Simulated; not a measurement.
# C3H6O2Si: molecular dynamics, part 2 of 2

Purpose: to follow the molecule's vibrations and see whether its bonds hold. The start is relaxed first. Runs: 150 steps of 0.25 fs at constant energy, with velocities drawn for 500 K; 150 steps of 0.5 fs under a Nosé-Hoover thermostat at 1500 K. SMILES of the start: C[SiH2]OC1=CO1.

UKS B3LYP/STO-3G. The steps go on from the part before.

### 8 Run 2

150 steps of 0.5 fs under a Nosé-Hoover thermostat at 1500 K, starting from the last frame of an earlier run, with new velocities.

Contents of input.yaml:

```yaml
crystal:
  periodic: [false, false, false]
  atoms:
    - { symbol: C, position_ang: [1.066517, -1.364927, -0.640081] }
    - { symbol: Si, position_ang: [1.298763, 0.404209, -0.033239] }
    - { symbol: O, position_ang: [0.081158, 0.883632, 1.206312] }
    - { symbol: C, position_ang: [-1.192188, 0.887111, 0.672243] }
    - { symbol: C, position_ang: [-2.504961, 1.070688, 0.707851] }
    - { symbol: O, position_ang: [-1.908031, 0.361494, -0.565621] }
    - { symbol: H, position_ang: [1.071519, -2.081545, 0.191297] }
    - { symbol: H, position_ang: [-0.050001, -1.457286, -0.967388] }
    - { symbol: H, position_ang: [1.810494, -1.563329, -1.396219] }
    - { symbol: H, position_ang: [1.133421, 1.346416, -1.116045] }
    - { symbol: H, position_ang: [2.631722, 0.598097, 0.58909] }
    - { symbol: H, position_ang: [-3.335529, 0.84593, 1.375531] }
magnetization:
  spin_polarized: true
basis:
  gaussian: { orbitals: STO-3G }
hamiltonian:
  xc: b3lyp
md:
  timestep: 0.5
  n_steps: 150
  ensemble: nvt_nose_hoover
  temperature: 1500.0
  initial_velocities: maxwell_boltzmann
  seed: 314689
  nose_hoover: { tau: 20.0, chain_length: 5 }
```

Command:

```bash
> dft run input.yaml --threads 1 --pin off --max-ram 2048MiB --backend cpu --events-out ev --progress --plain --runs-dir out
```

What it wrote, shortened:

```text
Warning: RAYON_NUM_THREADS=1 ignored (pool sized by the plan → 1); use --threads N
[...]
Functional definition: B3LYP
[...]
586 factors; integrals over basis functions are off by at most 9.3e-6 eV
[...]
mean field -14990.18204505 eV, -550.8790294454 hartree, gradient 1.8e-5 eV, S^2 0.000000; 1 other end points of the search recorded, 0 dependent functions left out
[...]
reference -14990.18224886 eV, -550.8790369350 hartree; 27, 27 occupied and 13, 13 virtual orbitals, 586 factors
md step     0: t =     0.00 fs  T =  1500.0 K  F+E_penalty+E_count = -14990.18204505 eV  E_kin = 1.938900 eV  conserved = -14988.24314507 eV  (40 SCF iters)
[...]
md step    18: t =     9.00 fs  T =   557.6 K  F+E_penalty+E_count = -14988.91400679 eV  E_kin = 0.720776 eV  conserved = -14988.23542889 eV  (35 SCF iters)
[...]
md step    36: t =    18.00 fs  T =  1096.8 K  F+E_penalty+E_count = -14989.29299867 eV  E_kin = 1.417746 eV  conserved = -14988.22731885 eV  (34 SCF iters)
[...]
md step    54: t =    27.00 fs  T =   985.2 K  F+E_penalty+E_count = -14988.67398454 eV  E_kin = 1.273458 eV  conserved = -14988.23351103 eV  (36 SCF iters)
[...]
md step    72: t =    36.00 fs  T =  1632.7 K  F+E_penalty+E_count = -14989.19883316 eV  E_kin = 2.110364 eV  conserved = -14988.23793618 eV  (41 SCF iters)
md step    73: t =    36.50 fs  T =  1547.0 K  F+E_penalty+E_count = -14989.07603592 eV  E_kin = 1.999694 eV  conserved = -14988.23809275 eV  (35 SCF iters)
md step    74: t =    37.00 fs  T =  1400.7 K  F+E_penalty+E_count = -14988.87375367 eV  E_kin = 1.810545 eV  conserved = -14988.23558367 eV  (34 SCF iters)
```

### 9 The log goes on: dynamics from the last frame of an earlier run

The log, continued, shortened:

```text
md step    75: t =    37.50 fs  T =  1231.6 K  F+E_penalty+E_count = -14988.64012001 eV  E_kin = 1.591994 eV  conserved = -14988.22956040 eV  (34 SCF iters)
[...]
md step    94: t =    47.00 fs  T =  1554.8 K  F+E_penalty+E_count = -14988.89652114 eV  E_kin = 2.009695 eV  conserved = -14988.23255150 eV  (34 SCF iters)
[...]
md step   113: t =    56.50 fs  T =  1151.1 K  F+E_penalty+E_count = -14988.22499239 eV  E_kin = 1.487966 eV  conserved = -14988.23188240 eV  (35 SCF iters)
[...]
md step   132: t =    66.00 fs  T =  1714.8 K  F+E_penalty+E_count = -14988.69489863 eV  E_kin = 2.216612 eV  conserved = -14988.23136707 eV  (34 SCF iters)
[...]
md step   149: t =    74.50 fs  T =  1850.6 K  F+E_penalty+E_count = -14988.67389002 eV  E_kin = 2.392134 eV  conserved = -14988.23090424 eV  (35 SCF iters)
[...]
Atom 2 at     0.063895     0.995258     0.871412 Å, force     1.506209     0.162978     0.414273 eV/Å
Atom 3 at    -1.185933     0.806228     0.496290 Å, force    -4.250910    -0.794797     0.728863 eV/Å
Atom 4 at    -2.420880     0.514629     0.962702 Å, force     1.988676     0.762355    -2.928403 eV/Å
Atom 5 at    -2.229516     0.936897    -0.624324 Å, force     1.019199    -0.470055     1.626371 eV/Å
Atom 6 at     1.188617    -2.265748     0.230788 Å, force    -0.676826     0.309093     1.506965 eV/Å
Atom 7 at     0.101994    -1.556874    -1.109261 Å, force     2.456361     0.886649     2.457687 eV/Å
Atom 8 at     1.992869    -1.608688    -1.102826 Å, force    -2.693487     0.603199     1.353540 eV/Å
Atom 9 at     1.427362     1.292147    -1.025713 Å, force     0.731403    -0.360580    -1.183038 eV/Å
Atom 10 at     2.403558     0.723689     1.049276 Å, force     0.183667    -0.896285    -0.804002 eV/Å
Atom 11 at    -3.342392     0.603767     1.515141 Å, force    -0.165591     0.073574     0.594911 eV/Å
Dipole moment:     0.839848    -0.350388    -0.108344 e Å
```

Wall time 7.7 min (1 thread of Intel Xeon Platinum 8488C (Sapphire Rapids), shared host); peak memory 0.17 GiB.

### 10 Frames and traces

One step in 6; energies are changes from step 0:

```csv
time (fs),T (K),potential energy change (meV/atom),conserved energy change (meV/atom)
0.0,1500,0.0,0.00
3.0,1038,50.8,0.87
6.0,1077,47.0,-0.05
9.0,558,105.7,0.64
12.0,687,96.5,0.65
15.0,1175,50.8,0.26
18.0,1097,74.1,1.32
21.0,1384,57.9,0.32
24.0,1057,105.3,0.71
27.0,985,125.7,0.80
30.0,1531,76.0,-0.07
33.0,1112,131.6,1.40
36.0,1633,81.9,0.43
39.0,1218,131.9,1.04
42.0,1082,151.2,1.59
45.0,1472,112.8,0.94
48.0,1558,108.7,1.33
51.0,1460,123.2,0.87
54.0,1248,149.1,0.82
57.0,1096,169.9,1.05
60.0,1678,111.9,-0.06
63.0,1501,138.9,0.84
66.0,1715,123.9,0.98
69.0,1975,103.1,0.96
72.0,1640,146.3,2.08
75.0,1785,133.5,1.24
```

time (fs), T (K) and a bar:
```
      0.0       1500 #######################
      3.5        996 ##########
      6.5        950 ########
     10.0        773 ####
     13.0        628 
     16.5       1343 ###################
     19.5       1455 #####################
     23.0        894 #######
     26.0       1247 ################
     29.5       1404 ####################
     32.5       1076 ############
     36.0       1633 ##########################
     39.0       1218 ###############
     42.5       1086 ############
     45.5       1505 #######################
     49.0       1705 ############################
     52.0       1124 #############
     55.5       1225 ###############
     58.5       1166 ##############
     62.0       1330 ##################
     65.0       1705 ############################
     68.5       1775 ##############################
     71.5       1753 #############################
     75.0       1785 ##############################
```

### 11 Frames from the trajectory

Extended XYZ, with forces in eV/Å:

```xyz
12
time_fs=9.5 T=676 dE=1.1165
C     1.093   -1.477   -0.658   -2.767    1.831   -0.702
Si    1.300    0.381   -0.024   -2.904    0.468    0.751
O     0.042    0.956    1.201    0.480   -0.903   -1.891
C    -1.185    0.985    0.564   -1.089   -0.804    2.758
C    -2.493    1.000    0.841    1.221    0.165   -2.000
O    -1.890    0.407   -0.557    0.333    0.117   -0.875
H     1.299   -2.292    0.038   -0.542    0.132    0.569
H     0.088   -1.591   -1.255    1.476    0.203    2.247
H     1.736   -1.647   -1.468    2.241    0.024   -1.597
H     1.028    1.496   -0.927    0.498   -0.848   -0.767
H     2.331    0.852    0.803    1.686   -0.498    0.360
H    -3.472    0.658    1.090   -0.632    0.114    1.147
12
time_fs=19.0 T=1309 dE=0.6598
C     1.160   -1.490   -0.712   -6.747    1.803    5.269
Si    1.249    0.370    0.024    0.449   -1.565   -2.671
O     0.033    0.992    1.101    1.494    0.269    0.282
C    -1.217    1.033    0.614   -0.393   -1.162    0.284
C    -2.487    0.914    0.879   -0.164    0.116   -1.295
O    -1.857    0.464   -0.585   -0.702    0.348    0.500
H     1.329   -2.221    0.087    0.425   -0.081    0.029
H     0.033   -1.699   -1.020    3.020    0.568   -0.129
H     1.875   -1.552   -1.414    2.945   -0.516   -3.815
H     1.278    1.114   -1.278   -0.046    0.007    1.327
H     2.472    0.518    0.779   -0.073    0.182    0.070
H    -3.413    0.765    1.411   -0.209    0.030    0.147
12
time_fs=28.0 T=834 dE=1.7485
C     1.199   -1.397   -0.641   -8.980   -2.424    3.746
Si    1.208    0.313    0.026    3.632   -1.335   -1.603
O     0.080    1.044    0.997   -1.344    1.190    1.861
C    -1.250    1.005    0.705    1.663   -1.238   -1.642
C    -2.529    0.828    0.865    1.778    0.646   -0.095
O    -1.855    0.540   -0.603   -1.171    0.228    0.874
H     1.508   -2.113    0.125   -0.199   -0.353   -0.167
H     0.197   -1.809   -1.209    2.469    1.272    2.400
H     1.796   -1.443   -1.395    5.688    0.042   -5.679
H     1.543    0.949   -1.207   -0.417    1.332   -0.162
H     2.519    0.177    0.719   -1.191    0.912    0.308
H    -3.209    0.954    1.671   -1.929   -0.274    0.159
12
time_fs=37.5 T=1232 dE=1.5419
C     1.188   -1.401   -0.582   -6.427   -4.532   -0.033
Si    1.242    0.241   -0.026    0.128    5.315    4.886
O     0.090    1.155    0.962   -0.750   -0.846    0.621
C    -1.211    0.892    0.717   -2.099    0.016   -0.419
C    -2.531    0.771    0.892    2.351    0.001   -0.590
O    -1.913    0.643   -0.584   -0.385   -0.171    0.195
H     1.623   -2.152    0.068   -0.430   -0.198    0.812
H     0.170   -1.837   -1.111    3.443    1.492    1.526
H     1.922   -1.230   -1.234    3.658   -0.395   -4.845
H     1.474    1.357   -0.883    0.457   -0.354   -1.366
H     2.225    0.363    1.071    0.191   -0.474   -0.983
H    -3.520    0.913    1.307   -0.137    0.145    0.195
12
time_fs=47.0 T=1555 dE=1.2855
C     1.219   -1.555   -0.631   -5.989    1.230    0.331
Si    1.290    0.298    0.007   -0.495    1.058   -1.025
O     0.050    1.234    0.963    0.286   -1.963   -0.357
C    -1.216    0.778    0.692    1.205    1.335   -0.047
C    -2.490    0.720    0.921   -0.405   -0.392   -0.604
O    -1.994    0.742   -0.568    0.800   -0.560   -1.605
H     1.415   -2.188    0.246    0.302   -0.367   -0.480
H     0.092   -1.856   -1.093    3.717    1.052    1.771
H     1.876   -1.652   -1.457    1.502   -0.418   -0.917
H     1.562    1.303   -1.095   -0.055   -1.210    0.935
H     2.271    0.330    1.034    0.878    0.029    0.215
H    -3.533    0.838    0.920   -1.746    0.208    1.782
12
time_fs=56.0 T=1194 dE=1.8927
C     1.208   -1.620   -0.662   -4.759   -0.327    1.361
Si    1.338    0.374    0.053    0.614   -3.734   -2.991
O     0.031    1.224    0.952    1.577   -1.155   -0.313
C    -1.212    0.741    0.663   -2.914    0.536   -0.113
C    -2.530    0.658    0.908    2.746    0.012   -0.514
O    -2.049    0.813   -0.607   -0.383   -0.300    0.433
H     1.308   -2.288    0.216   -0.304    0.394    0.424
H     0.010   -1.799   -0.983    3.970    0.565    0.703
H     1.841   -2.236   -1.373   -0.171    2.246   -0.187
H     1.734    0.881   -1.250   -0.553    1.194    0.381
H     2.554    0.293    0.784    0.219    0.569    1.050
H    -3.403    0.788    1.554   -0.042    0.000   -0.234
12
time_fs=65.5 T=1713 dE=1.4760
C     1.109   -1.602   -0.529   -1.714    3.569   -2.973
Si    1.414    0.357    0.037   -0.804   -1.419    0.665
O     0.063    1.142    0.920   -1.280   -1.213   -0.345
C    -1.269    0.754    0.612    4.132    0.776   -1.335
C    -2.515    0.589    0.912    1.272   -0.305   -0.378
O    -2.126    0.877   -0.645   -0.523   -0.089    1.024
H     1.160   -2.288    0.336    0.288   -0.155   -0.629
H     0.028   -1.696   -1.160    3.536    0.277    2.471
H     1.933   -1.638   -1.350   -1.271   -1.032    1.831
H     1.558    1.182   -1.131    0.122   -0.033   -0.430
H     2.626    0.640    0.914   -1.379   -0.580   -0.785
H    -2.974    0.672    1.858   -2.379    0.205    0.882
12
time_fs=75.0 T=1785 dE=1.6016
C     1.036   -1.366   -0.358    1.596   -4.551   -6.997
Si    1.448    0.304    0.005   -1.695    4.275    3.230
O     0.064    0.995    0.871    1.506    0.163    0.414
C    -1.186    0.806    0.496   -4.251   -0.795    0.729
C    -2.421    0.515    0.963    1.989    0.762   -2.928
O    -2.229    0.937   -0.624    1.019   -0.470    1.626
H     1.189   -2.266    0.231   -0.677    0.309    1.507
H     0.102   -1.557   -1.109    2.456    0.887    2.458
H     1.993   -1.609   -1.103   -2.693    0.603    1.353
H     1.427    1.292   -1.026    0.731   -0.361   -1.183
H     2.404    0.724    1.049    0.184   -0.896   -0.804
H    -3.342    0.604    1.515   -0.166    0.074    0.595
```

Reading of run 2. Against a set 1500 K the second half averages 1498 K with a spread of 287 K. The conserved energy strays from its start by at most 2.08 meV/atom, 1.5 % of the mean kinetic energy, which is good for a step of 0.5 fs. The bonds all hold.

### 12 What came out

What follows sums up all 2 parts.

| quantity | value |
| --- | --- |
| relaxation of the start | 26 moves, 1.959 eV lower |
| run 1: length | 150 steps of 0.25 fs |
| run 1: temperature, first and last step | 500 and 202 K |
| run 1: temperature, second half | mean 267 K, from 196 to 301 K |
| run 1: potential energy, second half | +25 meV/atom from this run's first step |
| run 1: largest change of the total energy | 0.02 meV/atom |
| run 1: bonds formed or broken | 0 |
| run 2: length | 150 steps of 0.5 fs |
| run 2: temperature, first and last step | 1500 and 1785 K |
| run 2: temperature, second half | mean 1498 K, from 1051 to 2256 K |
| run 2: potential energy, second half | +129 meV/atom from this run's first step |
| run 2: largest change of the conserved energy | 2.08 meV/atom |
| run 2: bonds formed or broken | 0 |

In words: Mean temperatures of the second halves: 267 K, 1498 K. No bond formed or broke in any run. A run of 75 fs with 12 atoms shows the motion but fixes no equilibrium value. The nuclei move classically, without zero-point motion, which matters most for hydrogen. The basis is very small, so the numbers are rough.
